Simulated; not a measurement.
# CaTiN2: what a guessed cell relaxes into, part 3 of 4

Where does this trial cell of CaTiN2 go when cell and atoms are let free?

DFT PBE, scalar-relativistic, plane waves, PAW.

### 4 Coarse relaxation, continued

The last step of the unfinished run is taken as the new start.

Input file input.yaml:

```yaml
crystal:
  lattice:
    - [3.6594235125, 2.6e-09, 0.0]
    - [-1.8297117585, 3.1691537238, 0.0]
    - [0.0, 0.0, 6.3792608214]
  atoms:
    - { symbol: Ca, position: [0.0, 0.0, 0.0] }
    - { symbol: Ti, position: [0.0, 0.0, 0.5], spin: 1.0 }
    - { symbol: "N", position: [0.3333333333, 0.6666666667, 0.5] }
    - { symbol: "N", position: [0.6666666667, 0.3333333333, 0.5] }
basis:
  ecutwfc: 420
kpoints:
  mp_grid: { grid: [6, 6, 4] }
hamiltonian:
  xc: pbe
scf:
  occupations: { method: gaussian, width: 0.1 }
  lower_state_search: "off"
output:
  forces: true
  stress: true
  eigenvalues: true
  populations: true
magnetization:
  spin_polarized: true
relax:
  adjacent_minimum: "off"
  f_tol: 0.04
  max_steps: 70
  cell: { stress_tol: 0.4 }
```

Run with:

```
$ dft run input.yaml --threads 1 --pin off --max-ram 2560MiB --backend cpu --events-out ev --progress --plain --runs-dir out
```

Output:

```text
Warning: RAYON_NUM_THREADS=1 ignored (pool sized by the plan → 1); use --threads N
Engine: dft, x86_64-unknown-linux-gnu
Pseudopotentials: kind: paw
Pseudopotential: Ca, paw, valence charge 10, recommended cutoff 420 eV (normal), Ca.paw
Pseudopotential: Ti, paw, valence charge 12, recommended cutoff 420 eV (normal), Ti.paw
Pseudopotential: N, paw, valence charge 5, recommended cutoff 420 eV (normal), N.paw
Functional definition: PBE
  parameter kappa = 0.804
  parameter beta = 0.06672455060314922
  exchange = pbe_x(kappa = kappa, mu = beta*pi^2/3)
  correlation = pbe_c(beta = beta)
Crystal: 4 atoms, lattice volume = 73.982 Å³
Basis set: ecut = 420 eV, 1449 PW (Γ), exchange–correlation on 50×50×90 points (8 copies of the dense FFT grid, shifted against one another)
Bands: 21, of which v1, the nominal top of the filled ones, is band 16 counted from 1 (15 counted from 0)
Symmetry: 24 space group operations
Space group: P6/mmm (ITA 191), of the structure as read, at distance tolerance 4.2e-5 Å
Magnetic group: BNS 191.233 (UNI 1463), of the structure as read, at distance tolerance 4.2e-5 Å
k-points: 21 of 144
Non-local potential: Ca, projectors of the file, l = 0: 3, l = 1: 2, l = 2: 2
Non-local potential: Ti, projectors of the file, l = 0: 3, l = 1: 2, l = 2: 3, l = 3: 1
Non-local potential: N, projectors of the file, l = 0: 2, l = 1: 2, l = 2: 1
PAW form: soft (Blöchl's): semilocal exchange-correlation on the pseudo side does not see the compensation charge
PAW one-centre angular grid: Ca, 110 points (default); XC on 64 Gauss nodes
PAW one-centre angular grid: Ti, 590 points (default); XC on 64 Gauss nodes
PAW one-centre angular grid: N, 110 points (default); XC on 64 Gauss nodes
Initial density: superposition of atomic densities (chi_scale 0.1, normalization cell, long waves kept (reshape's long-wave potential 0.53 eV rms))
Starting moments: Σ|m| = 1 μB on 1 of 4 sites
Initial wavefunctions: pseudopotential atomic-orbital guess
Functional: x = pbe(κ = 0.804, μ = 0.2195149727645171), c = pbe(β = 0.06672455060314922)
SCF iter   1: F=—  HF=-5086.447002 eV  |F-HF|=—  |Δ(HF+E_count)|=         —  Δρ=1.06e-1 (↑1.06e-1 ↓9.08e-2)  dr2=1.19e2  dr2_m=5.01e-1  M=0.263 μB ∫|m|=0.281 μB  β_m=0.30  ethr=3.10e-3  ⟨swp⟩=7.4  Hψ=5192  notcnv=0
preconditioner: auto → Kerker (q_TF=auto, 2.373 Å⁻¹)  [metal: Δε(μ)=0.029 eV  Ē_g=5.196 eV  σ=0.100 eV  W_gap=0.16  n_scr=22 (ndim 8)  ℏωp=17.3 eV  f_vac=0.000  D(μ)=5.42/eV (n_scr^D=66)]
spin=Collinear: Kerker preconditioning applied to the charge; magnetization (m = ρ↑ − ρ↓) channel mixes plain (no charge-response kernel on spin).
SCF iter   2: F=—  HF=-5081.673193 eV  |F-HF|=—  |Δ(HF+E_count)|=    4.77e0  Δρ=2.96e-2 (↑2.58e-2 ↓2.96e-2)  dr2=1.71e0  dr2_m=1.83e-1  M=0.342 μB ∫|m|=0.409 μB  β_m=0.30  ethr=3.10e-3  ⟨swp⟩=3.5  Hψ=2260  notcnv=0  defer=9
SCF iter   3: F=—  HF=-5081.490346 eV  |F-HF|=—  |Δ(HF+E_count)|=   1.83e-1  Δρ=2.19e-2 (↑1.19e-2 ↓2.19e-2)  dr2=3.76e-1  dr2_m=1.15e-1  M=0.233 μB ∫|m|=0.409 μB  β_m=0.30  ethr=3.10e-3  ⟨swp⟩=2.2  Hψ=1394  notcnv=0  defer=21
SCF iter   4: F=—  HF=-5081.448997 eV  |F-HF|=—  |Δ(HF+E_count)|=   4.13e-2  Δρ=1.32e-2 (↑1.13e-2 ↓1.32e-2)  dr2=1.67e-1  dr2_m=7.19e-2  M=0.205 μB ∫|m|=0.376 μB  β_m=0.30  ethr=1.18e-3  ⟨swp⟩=3.0  Hψ=1285  notcnv=0  defer=21
SCF iter   5: F=—  HF=-5081.442556 eV  |F-HF|=—  |Δ(HF+E_count)|=   6.44e-3  Δρ=1.04e-2 (↑1.04e-2 ↓7.52e-3)  dr2=1.70e-1  dr2_m=4.25e-2  M=0.193 μB ∫|m|=0.328 μB  β_m=0.30  ethr=5.23e-4  ⟨swp⟩=2.4  Hψ=1484  notcnv=0  defer=18
SCF iter   6: F=—  HF=-5081.430985 eV  |F-HF|=—  |Δ(HF+E_count)|=   1.16e-2  Δρ=6.73e-3 (↑6.73e-3 ↓5.53e-3)  dr2=5.38e-3  dr2_m=2.46e-2  M=0.165 μB ∫|m|=0.319 μB  β_m=0.30  ethr=5.23e-4  ⟨swp⟩=2.1  Hψ=1299  notcnv=0  defer=14
Mixer restart at iter 6: flushing history
spin-set hold released at iteration 6 (site moments contracting): the magnetisation degrees of freedom join the quasi-Newton model from the next iteration; the mixer history was flushed
SCF iter   7: F=—  HF=-5081.434830 eV  |F-HF|=—  |Δ(HF+E_count)|=   3.85e-3  Δρ=4.72e-3 (↑4.72e-3 ↓4.53e-3)  dr2=2.81e-3  dr2_m=1.40e-2  M=0.155 μB ∫|m|=0.308 μB  β_m=0.65  ethr=1.68e-5  ⟨swp⟩=1.5  Hψ=1018  notcnv=0  defer=14
SCF iter   8: F=—  HF=-5081.442136 eV  |F-HF|=—  |Δ(HF+E_count)|=   7.31e-3  Δρ=2.47e-3 (↑2.47e-3 ↓1.56e-3)  dr2=1.50e-2  dr2_m=1.98e-4  M=0.138 μB ∫|m|=0.278 μB  β_m=0.50  ethr=8.78e-6  ⟨swp⟩=2.4  Hψ=1499  notcnv=0  defer=14
SCF iter   9: F=—  HF=-5081.440453 eV  |F-HF|=—  |Δ(HF+E_count)|=   1.68e-3  Δρ=4.22e-4 (↑2.65e-4 ↓4.22e-4)  dr2=2.80e-4  dr2_m=5.12e-5  M=0.128 μB ∫|m|=0.267 μB  β_m=0.67  ethr=8.78e-6  ⟨swp⟩=2.0  Hψ=1491  notcnv=0  defer=14
SCF iter  10: F=—  HF=-5081.440519 eV  |F-HF|=—  |Δ(HF+E_count)|=   6.60e-5  Δρ=2.12e-4 (↑1.94e-4 ↓2.12e-4)  dr2=7.28e-5  dr2_m=1.94e-5  M=0.127 μB ∫|m|=0.260 μB  β_m=0.83  ethr=8.74e-7  ⟨swp⟩=1.8  Hψ=1000  notcnv=0  defer=14
SCF iter  11: F=—  HF=-5081.440755 eV  |F-HF|=—  |Δ(HF+E_count)|=   2.37e-4  Δρ=9.36e-5 (↑4.01e-5 ↓9.36e-5)  dr2=6.14e-6  dr2_m=2.65e-6  M=0.125 μB ∫|m|=0.246 μB  β_m=0.92  ethr=2.27e-7  ⟨swp⟩=2.0  Hψ=1364  notcnv=0  defer=14
SCF iter  12: F=—  HF=-5081.440768 eV  |F-HF|=—  |Δ(HF+E_count)|=   1.27e-5  Δρ=5.71e-5 (↑3.10e-5 ↓5.71e-5)  dr2=1.29e-6  dr2_m=1.26e-6  M=0.124 μB ∫|m|=0.241 μB  β_m=0.96  ethr=1.92e-8  ⟨swp⟩=2.1  Hψ=1455  notcnv=0  defer=14
SCF iter  13: F=—  HF=-5081.440779 eV  |F-HF|=—  |Δ(HF+E_count)|=   1.14e-5  Δρ=3.04e-5 (↑2.81e-5 ↓3.04e-5)  dr2=4.49e-7  dr2_m=5.29e-7  M=0.122 μB ∫|m|=0.233 μB  β_m=0.98  ethr=4.03e-9  ⟨swp⟩=2.9  Hψ=1631  notcnv=0  defer=14
SCF iter  14: F=—  HF=-5081.440785 eV  |F-HF|=—  |Δ(HF+E_count)|=   5.57e-6  Δρ=1.07e-5 (↑6.28e-6 ↓1.07e-5)  dr2=1.17e-7  dr2_m=2.63e-8  M=0.119 μB ∫|m|=0.225 μB  β_m=0.99  ethr=1.40e-9  ⟨swp⟩=3.0  Hψ=1714  notcnv=0  defer=14
iter 15 did not close the SCF: its close was put off for a magnetic moment that had not settled (scf_convergence_deferred on its scf_iter line)
SCF iter  15: F=-5081.440785 eV  HF=-5081.440785 eV  |F-HF|=1.68e-8  |Δ(HF+E_count)|=   1.29e-7  Δρ=3.01e-6 (↑3.01e-6 ↓2.47e-6)  dr2=3.37e-8  dr2_m=2.54e-9  M=0.119 μB ∫|m|=0.224 μB  β_m=0.99  ethr=3.13e-10  ⟨swp⟩=6.7  Hψ=3999  notcnv=0
iter 16 did not close the SCF: its close was put off for a magnetic moment that had not settled (scf_convergence_deferred on its scf_iter line)
SCF iter  16: F=-5081.440785 eV  HF=-5081.440785 eV  |F-HF|=2.22e-9  |Δ(HF+E_count)|=   1.38e-8  Δρ=9.01e-7 (↑6.05e-7 ↓9.01e-7)  dr2=3.01e-9  dr2_m=9.33e-11  M=0.119 μB ∫|m|=0.223 μB  β_m=1.00  ethr=1.05e-10  ⟨swp⟩=2.0  Hψ=2930  notcnv=0
SCF iter  17: F=-5081.440785 eV  HF=-5081.440785 eV  |F-HF|=3.74e-10  |Δ(HF+E_count)|=  2.54e-10  Δρ=4.12e-7 (↑2.57e-7 ↓4.12e-7)  dr2=5.02e-10  dr2_m=1.12e-11  M=0.119 μB ∫|m|=0.223 μB  ethr=9.41e-12  ⟨swp⟩=1.3  Hψ=2226  notcnv=0
SCF 1 converged in 17 iterations: F = -5081.440785 eV  dr2 = 5.02e-10
relax step   1: F+E_penalty+E_count = -5081.44078516 eV  Δ(F+E_penalty+E_count) = +0.000e0 eV  max|allowed force component| = 5.459e-16 eV/Å  Δτ_max = 0.0000 Å  P = +0.469 GPa  Ω = 73.982 Å³  (17 SCF iters, dr2 threshold 1.00e-7 eV, accepted)
Crystal: 4 atoms, lattice volume = 74.653 Å³
Basis set: ecut = 420 eV, 1461 PW (Γ), exchange–correlation on 50×50×90 points (8 copies of the dense FFT grid, shifted against one another)
Initial density: handed on by an earlier stage of this run
Starting moments: Σ|m| = 1 μB on 1 of 4 sites; this step starts from the density that it was given
Initial wavefunctions: those handed on with the density
iter 1 solved again at ethr=1.18e-5 eV; its pass at ethr=3.10e-3 eV (dr2=3.78e-3 eV) is discarded
SCF iter   1: F=—  HF=-5081.442279 eV  |F-HF|=—  |Δ(HF+E_count)|=         —  Δρ=8.37e-4 (↑7.53e-4 ↓8.37e-4)  dr2=3.63e-3  dr2_m=2.67e-5  M=0.118 μB ∫|m|=0.220 μB  β_m=0.30  ethr=1.18e-5  ⟨swp⟩=2.0  Hψ=5023  notcnv=0
preconditioner: auto → Kerker (q_TF=auto, 2.369 Å⁻¹)  [metal: Δε(μ)=0.054 eV  Ē_g=6.477 eV  σ=0.100 eV  W_gap=0.30  n_scr=22 (ndim 8)  ℏωp=17.2 eV  f_vac=0.000  D(μ)=2.17/eV (n_scr^D=22)]
spin=Collinear: Kerker preconditioning applied to the charge; magnetization (m = ρ↑ − ρ↓) channel mixes plain (no charge-response kernel on spin).
SCF iter   2: F=—  HF=-5081.441989 eV  |F-HF|=—  |Δ(HF+E_count)|=   2.90e-4  Δρ=3.98e-4 (↑3.98e-4 ↓3.85e-4)  dr2=9.01e-4  dr2_m=1.32e-5  M=0.116 μB ∫|m|=0.218 μB  β_m=0.33  ethr=1.13e-5  ⟨swp⟩=2.0  Hψ=1004  notcnv=0
SCF iter   3: F=—  HF=-5081.441922 eV  |F-HF|=—  |Δ(HF+E_count)|=   6.75e-5  Δρ=2.68e-4 (↑2.68e-4 ↓2.55e-4)  dr2=4.47e-4  dr2_m=5.96e-6  M=0.117 μB ∫|m|=0.218 μB  β_m=0.42  ethr=2.82e-6  ⟨swp⟩=1.4  Hψ=906  notcnv=0
SCF iter   4: F=—  HF=-5081.441865 eV  |F-HF|=—  |Δ(HF+E_count)|=   5.63e-5  Δρ=1.10e-4 (↑1.08e-4 ↓1.10e-4)  dr2=4.88e-5  dr2_m=1.63e-7  M=0.116 μB ∫|m|=0.217 μB  β_m=0.57  ethr=1.40e-6  ⟨swp⟩=1.9  Hψ=985  notcnv=0
SCF iter   5: F=—  HF=-5081.441850 eV  |F-HF|=—  |Δ(HF+E_count)|=   1.53e-5  Δρ=5.09e-5 (↑5.09e-5 ↓4.60e-5)  dr2=5.79e-6  dr2_m=2.02e-7  M=0.116 μB ∫|m|=0.216 μB  β_m=0.78  ethr=1.52e-7  ⟨swp⟩=2.5  Hψ=1477  notcnv=0
SCF iter   6: F=—  HF=-5081.441850 eV  |F-HF|=—  |Δ(HF+E_count)|=   3.25e-7  Δρ=2.55e-5 (↑1.53e-5 ↓2.55e-5)  dr2=1.50e-6  dr2_m=5.99e-8  M=0.116 μB ∫|m|=0.215 μB  β_m=0.88  ethr=1.81e-8  ⟨swp⟩=2.1  Hψ=1230  notcnv=0
SCF iter   7: F=—  HF=-5081.441850 eV  |F-HF|=—  |Δ(HF+E_count)|=   1.03e-7  Δρ=1.51e-5 (↑7.63e-6 ↓1.51e-5)  dr2=4.07e-7  dr2_m=3.35e-8  M=0.116 μB ∫|m|=0.215 μB  β_m=0.94  ethr=1.25e-9  ⟨swp⟩=4.4  Hψ=3090  notcnv=0
iter 8 did not close the SCF: its close was put off for a magnetic moment that had not settled (scf_convergence_deferred on its scf_iter line)
SCF iter   8: F=-5081.441851 eV  HF=-5081.441851 eV  |F-HF|=9.61e-9  |Δ(HF+E_count)|=   1.21e-7  Δρ=6.09e-6 (↑3.37e-6 ↓6.09e-6)  dr2=1.66e-8  dr2_m=1.36e-8  M=0.115 μB ∫|m|=0.214 μB  β_m=0.97  ethr=1.25e-9  ⟨swp⟩=4.3  Hψ=2936  notcnv=0
iter 9 did not close the SCF: its close was put off for a magnetic moment that had not settled (scf_convergence_deferred on its scf_iter line)
SCF iter   9: F=-5081.441851 eV  HF=-5081.441851 eV  |F-HF|=3.40e-8  |Δ(HF+E_count)|=   1.35e-7  Δρ=4.54e-6 (↑4.54e-6 ↓2.68e-6)  dr2=4.00e-8  dr2_m=1.68e-9  M=0.115 μB ∫|m|=0.213 μB  β_m=0.97  ethr=5.17e-11  ⟨swp⟩=1.2  Hψ=2709  notcnv=0
SCF iter  10: F=-5081.441851 eV  HF=-5081.441851 eV  |F-HF|=9.45e-10  |Δ(HF+E_count)|=   1.62e-8  Δρ=7.32e-7 (↑5.29e-7 ↓7.32e-7)  dr2=1.55e-9  dr2_m=3.78e-11  M=0.115 μB ∫|m|=0.212 μB  ethr=5.17e-11  ⟨swp⟩=1.2  Hψ=2634  notcnv=0
SCF 2 converged in 10 iterations: F = -5081.441851 eV  dr2 = 1.55e-9
relax step   2: F+E_penalty+E_count = -5081.44185066 eV  Δ(F+E_penalty+E_count) = -1.066e-3 eV  max|allowed force component| = 5.736e-16 eV/Å  Δτ_max = 0.0000 Å  P = +0.096 GPa  Ω = 74.653 Å³  energy of the carried Pulay correction = -9.796e-4 eV  (10 SCF iters, dr2 threshold 4.00e-7 eV, accepted)
Initial wavefunctions: pseudopotential atomic-orbital guess (no wavefunctions were taken with the density)
iter 1 solved again at ethr=2.44e-5 eV; its pass at ethr=3.10e-3 eV (dr2=7.81e-3 eV) is discarded
SCF iter   1: F=—  HF=-5081.442852 eV  |F-HF|=—  |Δ(HF+E_count)|=         —  Δρ=3.68e-5 (↑3.68e-5 ↓3.63e-5)  dr2=3.98e-7  dr2_m=4.90e-10  M=0.115 μB ∫|m|=0.212 μB  β_m=0.30  ethr=2.44e-5  ⟨swp⟩=1.8  Hψ=5716  notcnv=0
eigensolver tolerance schedule: the retry pair's looser diagonalisation over-reported the residual by 19608.01 of it (diagonalisation noise at an unbounded share of the residual, at the tolerance the schedule requests for it); recorded, not acted on — ethr = c·dr2/N_el stays at c = 1.0e-1
preconditioner: auto → Kerker (q_TF=auto, 2.369 Å⁻¹)  [metal: Δε(μ)=0.051 eV  Ē_g=6.477 eV  σ=0.100 eV  W_gap=0.28  n_scr=22 (ndim 8)  ℏωp=17.2 eV  f_vac=0.000  D(μ)=2.17/eV (n_scr^D=22)]
spin=Collinear: Kerker preconditioning applied to the charge; magnetization (m = ρ↑ − ρ↓) channel mixes plain (no charge-response kernel on spin).
SCF iter   2: F=—  HF=-5081.442874 eV  |F-HF|=—  |Δ(HF+E_count)|=   2.12e-5  Δρ=2.53e-5 (↑2.53e-5 ↓2.50e-5)  dr2=1.23e-7  dr2_m=2.56e-10  M=0.115 μB ∫|m|=0.212 μB  β_m=0.39  ethr=1.24e-9  ⟨swp⟩=3.0  Hψ=1771  notcnv=0
SCF iter   3: F=—  HF=-5081.442883 eV  |F-HF|=—  |Δ(HF+E_count)|=   9.15e-6  Δρ=1.59e-5 (↑1.59e-5 ↓1.56e-5)  dr2=3.57e-8  dr2_m=1.10e-10  M=0.115 μB ∫|m|=0.212 μB  β_m=0.62  ethr=3.83e-10  ⟨swp⟩=2.1  Hψ=1077  notcnv=0
SCF iter   4: F=—  HF=-5081.442888 eV  |F-HF|=—  |Δ(HF+E_count)|=   5.63e-6  Δρ=2.24e-6 (↑2.15e-6 ↓2.24e-6)  dr2=5.03e-9  dr2_m=2.12e-11  M=0.115 μB ∫|m|=0.212 μB  β_m=0.60  ethr=1.12e-10  ⟨swp⟩=2.0  Hψ=1215  notcnv=0
SCF iter   5: F=-5081.442888 eV  HF=-5081.442888 eV  |F-HF|=5.81e-10  |Δ(HF+E_count)|=   6.94e-8  Δρ=2.87e-7 (↑2.87e-7 ↓2.56e-7)  dr2=6.65e-11  dr2_m=9.54e-12  M=0.115 μB ∫|m|=0.212 μB  ethr=8.00e-12  ⟨swp⟩=3.3  Hψ=2530  notcnv=0
SCF 3 converged in 5 iterations: F = -5081.442888 eV  dr2 = 6.65e-11
relax step   3: F+E_penalty+E_count = -5081.44288842 eV  Δ(F+E_penalty+E_count) = -1.038e-3 eV  max|allowed force component| = 5.921e-16 eV/Å  Δτ_max = 0.0000 Å  P = +0.116 GPa  Ω = 74.653 Å³  stress off target by 3.71e-1 GPa  SCF on the basis re-selected at this cell (its energy is not comparable with the rows above)  (5 SCF iters)
basis re-selected at this cell: Δ(F+E_penalty+E_count) = -1.038e-3 eV, ΔP = +0.021 GPa vs the last step (what re-selecting the basis moved, of the pressure what is left beyond the Pulay correction that the steps carried, after the strain that the cell walked since its last selection, with what the two solves' SCF thresholds leave and, on support functions, any second-order correction that the steps lacked; it is no measure of the basis error at this ecutwfc). This SCF's stress stands 3.71e-1 GPa from its target on what of the cell is left free (relax.cell.stress_tol is 4.00e-1 GPa) and its largest allowed force component is 5.92e-16 eV/Å (relax.f_tol is 4.00e-2 eV/Å): within both
SCF converged after 5 iterations
Magnetization: 0.1147 μB (16.0574 up, 15.9426 down)
Absolute magnetization: 0.2137 μB (∫|ρ↑−ρ↓|, with the PAW one-centre terms)
Spin contamination: 0.0183 ħ² per cell (⟨S²⟩ above its minimum at these occupations)
Per-site moments (μB) at R_I (Å): [(0.01124252038655348, 1.3260419202389304), (0.06208536181310442, 0.8720456567344284), (-0.006783017777241043, 0.8720456567344284), (-0.006783017777241101, 0.8720456567344286)]
Free energy (F): -5081.442888 eV
Harris-Foulkes:  -5081.442888 eV  (|F-HF|=5.81e-10)
Internal energy: -5081.432037 eV  (E = F + TS)
E sigma→0 (E₀):  -5081.437463 eV
Entropy (-TS):   -0.010851 eV (-2.713 meV/atom)
Fermi energy:    7.454130 eV
--- Per-component energies (eV) ---
  E_band       = -383.704173
  E_kinetic    = 799.549166
  E_local      = -2857.010655  (includes V_loc(G=0)·N_el)
  E_nonlocal   = 164.530637
  E_hartree    = 1110.395957
  E_xc         = -351.483468
  E_vxc        = -441.328131  (∫ρ·V_xc dr)
  E_paw        = -2157.664105  (= ΣΔE_a)
  E_vpaw       = -270.237397  (= ΣTr[D̂ρ^β])
  E_aug_tail   = 0.000258  (compensation charges beyond the density's cutoff)
  E_ewald      = -1789.749826
  E_smearing   = -0.010851  (= −TS)
  E_closure    = 0.000000  (closes the sum)
  Σ components = -5081.442888   (vs F -5081.442888, Δ=0.00e0)
--- Forces (eV/Å), atoms counted from 1 ---
  atom   1  Ca     0.00000000     0.00000000     0.00000000
  atom   2  Ti     0.00000000     0.00000000     0.00000000
  atom   3  N     -0.00000000    -0.00000000     0.00000000
  atom   4  N      0.00000000     0.00000000    -0.00000000
  max |Σ_I F_I| component: 1.48e-16 eV/Å
--- Stress (GPa, compression-positive) ---
       -0.010708       0.000000       0.000000
        0.000000      -0.010708       0.000000
        0.000000       0.000000       0.370690
  P = ⅓ Tr σ = 0.1164 GPa (1.164 kbar)
--- Band table (eV; the first three rows and the last of 42) ---
  k-point 0 ↑: bands = ["-49.3911", "-34.8965", "-25.9084", "-25.5345", "-25.5345", "-15.8821", "-15.7988", "-15.7988", "-8.6781", "-2.6252", "1.6547", "1.6547", "3.0786", "4.2630", "7.1878", "8.1187", "8.4225", "8.4225", "8.7849", "8.7849", "9.6852"]
  k-point 1 ↑: bands = ["-49.3911", "-34.8966", "-25.9079", "-25.5345", "-25.5345", "-15.8842", "-15.7988", "-15.7988", "-8.6754", "-2.6251", "1.6553", "1.6553", "2.7421", "4.9583", "7.0667", "8.1145", "8.4071", "8.4071", "8.8489", "8.8489", "9.6770"]
  k-point 2 ↑: bands = ["-49.3911", "-34.8966", "-25.9075", "-25.5345", "-25.5345", "-15.8864", "-15.7989", "-15.7989", "-8.6726", "-2.6250", "1.6556", "1.6556", "2.5308", "5.8081", "6.6508", "8.1108", "8.3949", "8.3949", "8.9133", "8.9133", "9.5367"]
  k-point 20 ↓: bands = ["-49.3089", "-34.8647", "-25.7869", "-25.5624", "-25.5624", "-15.9419", "-15.9419", "-15.8227", "-6.1128", "-6.1128", "1.3834", "4.5073", "4.5073", "5.9341", "5.9341", "8.2112", "8.4761", "8.4761", "9.0712", "9.2075", "9.2075"]
--- Relaxed structure (2 steps of the walk, 2 accepted, 1 SCFs on fresh bases) ---
  F+E_penalty+E_count = -5081.44288842 eV   max|allowed force component| = 5.921e-16 eV/Å   (the final SCF, on the basis selected at the relaxed cell)
  cell:  # Å, volume = 74.6527 Å³
    - [3.6616421429910284, 2.6006138986333167e-9, 4.063474634104726e-28]
    - [-1.8308210737477117, 3.1710751140976154, 4.954825030294075e-19]
    - [-1.951090761684682e-34, 9.973678763391123e-19, 6.429294158734209]
  atoms:
    - { symbol: Ca, position: [-7.793600898502882e-34, -1.1141370385334927e-34, 0.0] }
    - { symbol: Ti, position: [2.1666711874356403e-34, 1.2037062152420224e-34, 0.49999999999999994] }
    - { symbol: N, position: [0.3333333333333333, 0.6666666666666669, 0.49999999999999994] }
    - { symbol: N, position: [0.6666666666666667, 0.33333333333333337, 0.49999999999999994] }
--- Löwdin populations: 4 sites ---
  site symbol       q [e]    m [muB]
     0     Ca      9.1268    -0.0270
     1     Ti     11.3311     0.1489
     2      N      5.5646    -0.0068
     3      N      5.5646    -0.0068
  spilling = 0.012901 (of n_electrons = 32.000000)
```

Wall time 34 s (1 thread of Intel Xeon at 2.50GHz (Skylake/Cascade Lake), shared host); peak memory 0.4 GiB.

The steps of the relaxation:

```
step  energy from step 1 (eV/cell)  largest force component (eV/Å)  pressure (GPa)  volume (Å³)
   1                        0.0000                          0.0000            0.47        73.98
   2                       -0.0011                          0.0000            0.10        74.65
   3                       -0.0021                          0.0000            0.12        74.65
```

Step 1 is the start. Step 3 repeats the geometry before it on a plane-wave basis chosen anew for that cell, so its energy need not be comparable with the rows above.

|  | before | after | change |
| --- | --- | --- | --- |
| a (Å) | 3.659 | 3.662 | +0.1 % |
| b (Å) | 3.659 | 3.662 | +0.1 % |
| c (Å) | 6.379 | 6.429 | +0.8 % |
| volume (Å³/atom) | 18.50 | 18.66 | +0.9 % |
| shortest distance (Å) | 2.113 | 2.114 | +0.1 % |
| space group (0.01 Å) | P6/mmm | P6/mmm | same |

The run keeps the 24 symmetry operations of the start, so it could not have lowered the symmetry.

By site:

```csv
atom,moment in the atom's sphere (μB),Löwdin electrons
Ca1,0.01,9.13
Ti2,0.06,11.33
N3,-0.01,5.56
N4,-0.01,5.56
```

The Löwdin counts miss 0.41 of the 32 electrons, which the atomic orbitals do not span, so they are no charges.

(Continued in part 4 of 4.)
